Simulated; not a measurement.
# LuIr2Ru3 (element-swapped structure): how the settings move a single-point run

Question: which choices in the input matter for LuIr2Ru3 (element-swapped structure)?

Computed with an electronic-structure code (reference: DFT PBE, plane waves, PAW, scalar-relativistic, no spin polarisation, unless a step's input says otherwise).

## Step 1: The structure to begin with

It takes space group P6/mmm (No. 191, hexagonal). Conventional cell: a = 5.832 Å, b = 5.832 Å, c = 3.234 Å, α = 90.00°, β = 90.00°, γ = 120.00°. Ru (site symmetry mmm) is surrounded by 4 Ir at 2.33 Å. Lu (site symmetry 6/mmm) is surrounded by 2 Lu at 3.23 Å and 12 Ru at 3.33 Å and 6 Ir at 3.37 Å. Around Ir (site symmetry -6m2) lie 6 Ru at 2.33 Å.

As a file:

```
CELL_PARAMETERS angstrom
2.91603 5.05070 0.00000
-2.91603 5.05070 0.00000
0.00000 0.00000 3.23395
ATOMIC_POSITIONS crystal
Ru 0.50000 0.50000 0.50000
Ru 0.50000 0.00000 0.50000
Ru 0.00000 0.50000 0.50000
Lu 0.00000 0.00000 0.00000
Ir 0.33330 0.33340 0.00000
Ir 0.66660 0.66670 0.00000
```

## Step 2: The reference run

input.yaml

```yaml
crystal:
  lattice:
    - [2.916026, 5.050703, 0.0]
    - [-2.916026, 5.050703, 0.0]
    - [0.0, 0.0, 3.233953]
  atoms:
    - { symbol: Ru, position: [0.5, 0.5, 0.5] }
    - { symbol: Ru, position: [0.5, 0.0, 0.5] }
    - { symbol: Ru, position: [0.0, 0.5, 0.5] }
    - { symbol: Lu, position: [0.0, 0.0, 0.0] }
    - { symbol: Ir, position: [0.3333, 0.3334, 0.0] }
    - { symbol: Ir, position: [0.6666, 0.6667, 0.0] }
  symmetry: { tolerance: 0.0003 }
kpoints:
  mp_grid: { grid: [4, 4, 6], shift: [0, 0, 0] }
magnetization:
  spin_polarized: false
scf:
  occupations: { method: fermi_dirac }
hamiltonian:
  pseudopotentials: { kind: paw }
  xc: pbe
basis:
  ecutwfc: 420
output:
  forces: true
  stress: true
  eigenvalues: true
```

On the command line:

```console
$ dft run input.yaml --threads 1 --pin off --max-ram 2560MiB --backend cpu --events-out ev --progress --plain --runs-dir out
```

Output, cut to the lines that bear on the results:

```text
Warning: the atoms were moved onto the symmetric positions of the space group found under crystal.symmetry.tolerance 3.0e-4 (fractional; no operation is sought that the atoms, as they stand in a round, miss by more than twice it, and no atom is moved by as much as it), and the run uses [...]
Warning: RAYON_NUM_THREADS=1 ignored (pool sized by the plan → 1); use --threads N
[...]
Pseudopotentials: kind: paw
Pseudopotential: Ru, paw, valence charge 16, recommended cutoff 420 eV (normal), Ru.paw
Pseudopotential: Lu, paw, valence charge 25, recommended cutoff 420 eV (normal), Lu.paw
Pseudopotential: Ir, paw, valence charge 17, recommended cutoff 420 eV (normal), Ir.paw
Functional definition: PBE
[...]
Crystal: 6 atoms, lattice volume = 95.259 Å³
Basis set: ecut = 420 eV, 1895 PW (Γ), exchange–correlation on 80×80×48 points (8 copies of the dense FFT grid, shifted against one another)
Bands: 65, of which v1, the nominal top of the filled ones, is band 54 counted from 1 (53 counted from 0)
Symmetry: 24 space group operations
Space group: P6/mmm (ITA 191), of the structure as read, at distance tolerance 1.4e-3 Å
k-points: 16 of 96
[...]
SCF iter   1: F=—  HF=-56232.980812 eV  |F-HF|=—  |Δ(HF+E_count)|=         —  Δρ=1.73e-2  dr2=1.81e-1  ethr=1.77e-3  ⟨swp⟩=5.9  Hψ=4267  notcnv=0
[...]
SCF iter   9: F=-56232.924279 eV  HF=-56232.924279 eV  |F-HF|=1.75e-8  |Δ(HF+E_count)|=   3.58e-8  Δρ=3.25e-6  dr2=9.77e-9  ethr=9.35e-11  ⟨swp⟩=8.4  Hψ=5569  notcnv=0
[...]
SCF converged after 9 iterations
Free energy (F): -56232.924279 eV
[...]
E sigma→0 (E₀):  -56232.819953 eV
Entropy (-TS):   -0.208652 eV (-34.775 meV/atom)
Fermi energy:    22.190504 eV
[...]
--- Forces (eV/Å), atoms counted from 1 ---
  atom   1  Ru     0.00000000     0.00000000     0.00000000
  atom   2  Ru     0.00000000     0.00000000     0.00000000
  atom   3  Ru    -0.00000000    -0.00000000     0.00000000
  atom   4  Lu     0.00000000    -0.00000000     0.00000000
  atom   5  Ir    -0.00000000     0.00000000     0.00000000
  atom   6  Ir     0.00000000    -0.00000000     0.00000000
[...]
--- Stress (GPa, compression-positive) ---
       33.693055       0.000000       0.000000
        0.000000      33.693055      -0.000000
        0.000000      -0.000000      88.401305
  P = ⅓ Tr σ = 51.9291 GPa (519.291 kbar)
--- Band table (eV; the first three rows and the last of 16) ---
[...]
```

Run time: 7.5 s. Hardware: 1 thread of Arm Neoverse V2, shared host; peak memory 0.42 GiB.

## Step 3: Changed: mp_grid.grid [6, 6, 9]

input.yaml: that of step 2 with these lines changed.

```diff
@@ -14,3 +14,3 @@
 kpoints:
-  mp_grid: { grid: [4, 4, 6], shift: [0, 0, 0] }
+  mp_grid: { grid: [6, 6, 9], shift: [0, 0, 0] }
 magnetization:
```

On the command line:

```console
$ dft run input.yaml --threads 1 --pin off --max-ram 2560MiB --backend cpu --events-out ev --progress --plain --runs-dir out
```

Output, cut to the lines that bear on the results:

```text
Warning: the atoms were moved onto the symmetric positions of the space group found under crystal.symmetry.tolerance 3.0e-4 (fractional; no operation is sought that the atoms, as they stand in a round, miss by more than twice it, and no atom is moved by as much as it), and the run uses [...]
Warning: RAYON_NUM_THREADS=1 ignored (pool sized by the plan → 1); use --threads N
[...]
[... 5 set-up lines as earlier in the session ...]
[...]
Crystal: 6 atoms, lattice volume = 95.259 Å³
Basis set: ecut = 420 eV, 1895 PW (Γ), exchange–correlation on 80×80×48 points (8 copies of the dense FFT grid, shifted against one another)
Bands: 65, of which v1, the nominal top of the filled ones, is band 54 counted from 1 (53 counted from 0)
[... 1 set-up line as earlier in the session ...]
[...]
k-points: 35 of 324
[...]
SCF iter   1: F=—  HF=-56232.987304 eV  |F-HF|=—  |Δ(HF+E_count)|=         —  Δρ=1.64e-2  dr2=1.62e-1  ethr=1.77e-3  ⟨swp⟩=6.1  Hψ=9385  notcnv=0
[...]
SCF iter   9: F=-56232.937711 eV  HF=-56232.937711 eV  |F-HF|=1.75e-8  |Δ(HF+E_count)|=   2.27e-8  Δρ=3.09e-6  dr2=9.62e-9  ethr=9.35e-11  ⟨swp⟩=8.6  Hψ=12177  notcnv=0
[...]
SCF converged after 9 iterations
Free energy (F): -56232.937711 eV
[...]
E sigma→0 (E₀):  -56232.843776 eV
Entropy (-TS):   -0.187869 eV (-31.312 meV/atom)
Fermi energy:    22.199150 eV
[...]
--- Forces (eV/Å), atoms counted from 1 ---
  atom   1  Ru     0.00000000    -0.00000000     0.00000000
  atom   2  Ru    -0.00000000     0.00000000     0.00000000
  atom   3  Ru     0.00000000    -0.00000000     0.00000000
  atom   4  Lu     0.00000000     0.00000000     0.00000000
  atom   5  Ir    -0.00000000     0.00000000     0.00000000
  atom   6  Ir     0.00000000    -0.00000000     0.00000000
[...]
--- Stress (GPa, compression-positive) ---
       33.410843       0.000000       0.000000
       -0.000000      33.410843      -0.000000
        0.000000      -0.000000      88.465433
  P = ⅓ Tr σ = 51.7624 GPa (517.624 kbar)
--- Band table (eV; the first three rows and the last of 35) ---
[...]
```

Wall time 15 s (1 thread of Arm Neoverse V2, shared host); peak memory 0.48 GiB.

Changing the k-point mesh moves the energy by -2.2 meV/atom. Sampling errors of the energy have no fixed sign. Cost: 15 s against 7.5 s.

## Step 4: Changed: xc revpbe, xc_grid 4

input.yaml: that of step 2 with these lines changed.

```diff
@@ -21,5 +21,6 @@
   pseudopotentials: { kind: paw }
-  xc: pbe
+  xc: revpbe
 basis:
   ecutwfc: 420
+  xc_grid: 4
 output:
```

On the command line:

```console
$ dft run input.yaml --threads 1 --pin off --max-ram 2560MiB --backend cpu --events-out ev --progress --plain --runs-dir out
```

Output, cut to the lines that bear on the results:

```text
Warning: the atoms were moved onto the symmetric positions of the space group found under crystal.symmetry.tolerance 3.0e-4 (fractional; no operation is sought that the atoms, as they stand in a round, miss by more than twice it, and no atom is moved by as much as it), and the run uses [...]
Warning: RAYON_NUM_THREADS=1 ignored (pool sized by the plan → 1); use --threads N
[...]
[... 4 set-up lines as earlier in the session ...]
Functional definition: revPBE
[...]
Crystal: 6 atoms, lattice volume = 95.259 Å³
Basis set: ecut = 420 eV, 1895 PW (Γ), exchange–correlation on 160×160×96 points (64 copies of the dense FFT grid, shifted against one another)
Bands: 65, of which v1, the nominal top of the filled ones, is band 54 counted from 1 (53 counted from 0)
[... 1 set-up line as earlier in the session ...]
[...]
k-points: 16 of 96
[...]
SCF iter   1: F=—  HF=-56276.342799 eV  |F-HF|=—  |Δ(HF+E_count)|=         —  Δρ=1.74e-2  dr2=2.06e-1  ethr=1.77e-3  ⟨swp⟩=5.8  Hψ=4263  notcnv=0
[...]
SCF iter   8: F=-56276.280966 eV  HF=-56276.280966 eV  |F-HF|=6.70e-8  |Δ(HF+E_count)|=   3.88e-7  Δρ=8.30e-6  dr2=6.96e-8  ethr=9.35e-11  ⟨swp⟩=8.1  Hψ=6913  notcnv=0
[...]
SCF converged after 8 iterations
Free energy (F): -56276.280966 eV
[...]
E sigma→0 (E₀):  -56276.177001 eV
Entropy (-TS):   -0.207930 eV (-34.655 meV/atom)
Fermi energy:    22.260022 eV
[...]
--- Forces (eV/Å), atoms counted from 1 ---
  atom   1  Ru     0.00000000     0.00000000     0.00000000
  atom   2  Ru     0.00000000     0.00000000     0.00000000
  atom   3  Ru    -0.00000000    -0.00000000     0.00000000
  atom   4  Lu    -0.00000000    -0.00000000     0.00000000
  atom   5  Ir     0.00000000     0.00000000     0.00000000
  atom   6  Ir     0.00000000     0.00000000     0.00000000
[...]
--- Stress (GPa, compression-positive) ---
       36.270725       0.000000       0.000000
       -0.000000      36.270725      -0.000000
        0.000000      -0.000000      91.503684
  P = ⅓ Tr σ = 54.6817 GPa (546.817 kbar)
--- Band table (eV; the first three rows and the last of 16) ---
[...]
```

Wall time 7.5 s (1 thread of Arm Neoverse V2, shared host); peak memory 0.52 GiB.

After a change of functional the difference of the totals has no physical meaning; the pressure goes from 51.9 to 54.7 GPa. The numerical grids changed too.

## Step 5: Changing settings: lower_state_search standard

input.yaml: that of step 2 with these lines changed.

```diff
@@ -19,2 +19,3 @@
   occupations: { method: fermi_dirac }
+  lower_state_search: standard
 hamiltonian:
```

On the command line:

```console
$ dft run input.yaml --threads 1 --pin off --max-ram 2560MiB --backend cpu --events-out ev --progress --plain --runs-dir out
```

Output, cut to the lines that bear on the results:

```text
Warning: the atoms were moved onto the symmetric positions of the space group found under crystal.symmetry.tolerance 3.0e-4 (fractional; no operation is sought that the atoms, as they stand in a round, miss by more than twice it, and no atom is moved by as much as it), and the run uses [...]
Warning: RAYON_NUM_THREADS=1 ignored (pool sized by the plan → 1); use --threads N
[...]
[... 5 set-up lines as earlier in the session ...]
[...]
Crystal: 6 atoms, lattice volume = 95.259 Å³
Basis set: ecut = 420 eV, 1895 PW (Γ), exchange–correlation on 80×80×48 points (8 copies of the dense FFT grid, shifted against one another)
Bands: 65, of which v1, the nominal top of the filled ones, is band 54 counted from 1 (53 counted from 0)
[... 1 set-up line as earlier in the session ...]
[...]
k-points: 16 of 96
[...]
SCF iter   1: F=—  HF=-56232.980812 eV  |F-HF|=—  |Δ(HF+E_count)|=         —  Δρ=1.73e-2  dr2=1.81e-1  ethr=1.77e-3  ⟨swp⟩=5.9  Hψ=4267  notcnv=0
[...]
SCF iter   9: F=-56232.924279 eV  HF=-56232.924279 eV  |F-HF|=1.75e-8  |Δ(HF+E_count)|=   3.58e-8  Δρ=3.25e-6  dr2=9.77e-9  ethr=9.35e-11  ⟨swp⟩=8.4  Hψ=5569  notcnv=0
[...]
SCF converged after 9 iterations
Free energy (F): -56232.924279 eV
[...]
E sigma→0 (E₀):  -56232.819953 eV
Entropy (-TS):   -0.208652 eV (-34.775 meV/atom)
Fermi energy:    22.190504 eV
[...]
--- Forces (eV/Å), atoms counted from 1 ---
  atom   1  Ru     0.00000000     0.00000000     0.00000000
  atom   2  Ru     0.00000000     0.00000000     0.00000000
  atom   3  Ru    -0.00000000    -0.00000000     0.00000000
  atom   4  Lu     0.00000000    -0.00000000     0.00000000
  atom   5  Ir    -0.00000000     0.00000000     0.00000000
  atom   6  Ir     0.00000000    -0.00000000     0.00000000
[...]
--- Stress (GPa, compression-positive) ---
       33.693055       0.000000       0.000000
        0.000000      33.693055      -0.000000
        0.000000      -0.000000      88.401305
  P = ⅓ Tr σ = 51.9291 GPa (519.291 kbar)
--- Band table (eV; the first three rows and the last of 16) ---
[...]
```

It took 7.1 s on 1 thread of Arm Neoverse V2, shared host; peak memory 0.42 GiB.

The changed input (search for lower states) leaves the energy the same to the digits printed.

## Step 6: Variant: starting moments, spin_polarized true

input.yaml

```yaml
crystal:
  lattice:
    - [2.916026, 5.050703, 0.0]
    - [-2.916026, 5.050703, 0.0]
    - [0.0, 0.0, 3.233953]
  atoms:
    - { symbol: Ru, position: [0.5, 0.5, 0.5], spin: -2.0 }
    - { symbol: Ru, position: [0.5, 0.0, 0.5], spin: 1.0 }
    - { symbol: Ru, position: [0.0, 0.5, 0.5], spin: 1.0 }
    - { symbol: Lu, position: [0.0, 0.0, 0.0], spin: -4.0 }
    - { symbol: Ir, position: [0.3333, 0.3334, 0.0], spin: -4.0 }
    - { symbol: Ir, position: [0.6666, 0.6667, 0.0], spin: 1.0 }
  symmetry: { tolerance: 0.0003 }
kpoints:
  mp_grid: { grid: [4, 4, 6], shift: [0, 0, 0] }
magnetization:
  spin_polarized: true
scf:
  occupations: { method: fermi_dirac }
hamiltonian:
  pseudopotentials: { kind: paw }
  xc: pbe
basis:
  ecutwfc: 420
output:
  forces: true
  stress: true
  eigenvalues: true
```

On the command line:

```console
$ dft run input.yaml --threads 1 --pin off --max-ram 2560MiB --backend cpu --events-out ev --progress --plain --runs-dir out
```

Output, cut to the lines that bear on the results:

```text
Warning: the atoms were moved onto the symmetric positions of the space group found under crystal.symmetry.tolerance 3.0e-4 (fractional; no operation is sought that the atoms, as they stand in a round, miss by more than twice it, and no atom is moved by as much as it), and the run uses [...]
Warning: where an SCF of this run starts from atoms to list the orders of its open shells, Lu (site 3, from 0) starts with -0.04 μB on its 4f shell and -1.04 μB on its 5d shell, in the place of the -4.00 μB that the deck gives it: its open shells can hold no more by Hund's first rule. To [...]
Warning: RAYON_NUM_THREADS=1 ignored (pool sized by the plan → 1); use --threads N
[...]
[... 5 set-up lines as earlier in the session ...]
[...]
Crystal: 6 atoms, lattice volume = 95.259 Å³
Basis set: ecut = 420 eV, 1895 PW (Γ), exchange–correlation on 80×80×48 points (8 copies of the dense FFT grid, shifted against one another)
Bands: 72, of which v1, the nominal top of the filled ones, is band 54 counted from 1 (53 counted from 0)
[...]
WARN: the starting moments were not kept: the SCF closed with an absolute magnetisation of 6.7e-6 μB, where they sum to 13 μB in size (6 sites). That is at most 0.1 of that sum. Measured as dr2_m measures the in/out step, that magnetisation stands 7.1e-12 eV from none, at or under the [...]
SCF converged after 13 iterations
Magnetization: 0.0000 μB (53.5000 up, 53.5000 down)
Absolute magnetization: 0.0000 μB (∫|ρ↑−ρ↓|, with the PAW one-centre terms)
Spin contamination: 0.0000 ħ² per cell (⟨S²⟩ above its minimum at these occupations)
Per-site moments (μB) at R_I (Å): [(2.809665653085267e-6, 0.9628536650009671), (-7.237106704192735e-7, 0.9629289594243416), (-7.237106704727546e-7, 0.9629289594243416), (2.577409943245469e-7, 1.3340056125), (3.5584283439483117e-7, 0.9628536650009673), (-1.014452540412428e-7, 0.9628536650009671)]
Free energy (F): -56232.924278 eV
[...]
E sigma→0 (E₀):  -56232.819952 eV
Entropy (-TS):   -0.208651 eV (-34.775 meV/atom)
Fermi energy:    22.190502 eV
[...]
--- Forces (eV/Å), atoms counted from 1 ---
  atom   1  Ru     0.00000000     0.00000115     0.00000000
  atom   2  Ru     0.00000107    -0.00000063     0.00000000
  atom   3  Ru    -0.00000107    -0.00000063     0.00000000
  atom   4  Lu     0.00000000     0.00000031     0.00000000
  atom   5  Ir    -0.00000000    -0.00386071     0.00000000
  atom   6  Ir     0.00000000     0.00386077     0.00000000
[...]
--- Stress (GPa, compression-positive) ---
       33.678682       0.000000       0.000000
        0.000000      33.707310       0.000000
        0.000000       0.000000      88.401361
  P = ⅓ Tr σ = 51.9291 GPa (519.291 kbar)
--- Band table (eV; the first three rows and the last of 56) ---
[...]
```

It took 3.5 min on 1 thread of Arm Neoverse V2, shared host; peak memory 0.7 GiB.

With the changed spin polarisation the energy stays within 0.5 meV/atom: no moment survives, so both runs end on the same non-magnetic state.

## Step 7: Side by side

```tsv
run	ending	energy change	pressure (GPa)	gap (eV)	force (eV/Å)	cycles	time
reference	converged	0	51.9	0.00	0.00	9	7.5 s
1: mp_grid.grid [6, 6, 9]	converged	-2.2 meV/atom	51.8	0.00	0.00	9	15 s
2: xc revpbe, xc_grid 4	converged	not comparable	54.7	0.00	0.00	8	7.5 s
3: lower_state_search standard	converged	0.0 meV/atom	51.9	0.00	0.00	9	7.1 s
4: starting moments, spin_polarized true	converged	0.0 meV/atom	51.9	0.00	0.00	13	3.5 min
```

Residual by cycle in the longest SCF loop of each run; runs are numbered as in the table. The quantity is the density residual dr2, in eV.

```tsv
cycle	reference	run 1	run 2	run 3	run 4
1	0.181	0.162	0.206	0.181	38.8
2	0.0613	0.0556	0.0733	0.0613	16.7
3	0.00556	0.00471	0.00493	0.00556	0.458
4	0.0017	0.00141	0.00162	0.0017	0.224
5	2.2e-4	1.8e-4	3.0e-4	2.2e-4	0.0492
6	1.3e-5	1.1e-5	1.9e-5	1.3e-5	0.0292
8	1.4e-7	1.0e-7	7.0e-8	1.4e-7	5.9e-5
9	9.8e-9	9.6e-9	-	9.8e-9	7.2e-6
10	-	-	-	-	1.4e-6
11	-	-	-	-	1.0e-7
12	-	-	-	-	1.5e-8
13	-	-	-	-	1.1e-9
```

**Reading.** Of the converged runs whose energies compare with the reference's, «mp_grid.grid [6, 6, 9]» moves the energy most (-2.2 meV/atom). The pressure spans 51.8 to 54.7 GPa over the reference and the converged variants. Of the variants the dearest is «starting moments, spin_polarized true» (3.5 min), the cheapest «lower_state_search standard» (7.1 s), on a shared host. The structure is not at rest: the sound run finds 52 GPa, so these are no properties of the relaxed crystal. 

The reference is no final answer either: its mesh is coarse for a cell with so small a gap or none; the structure is made up and not relaxed.
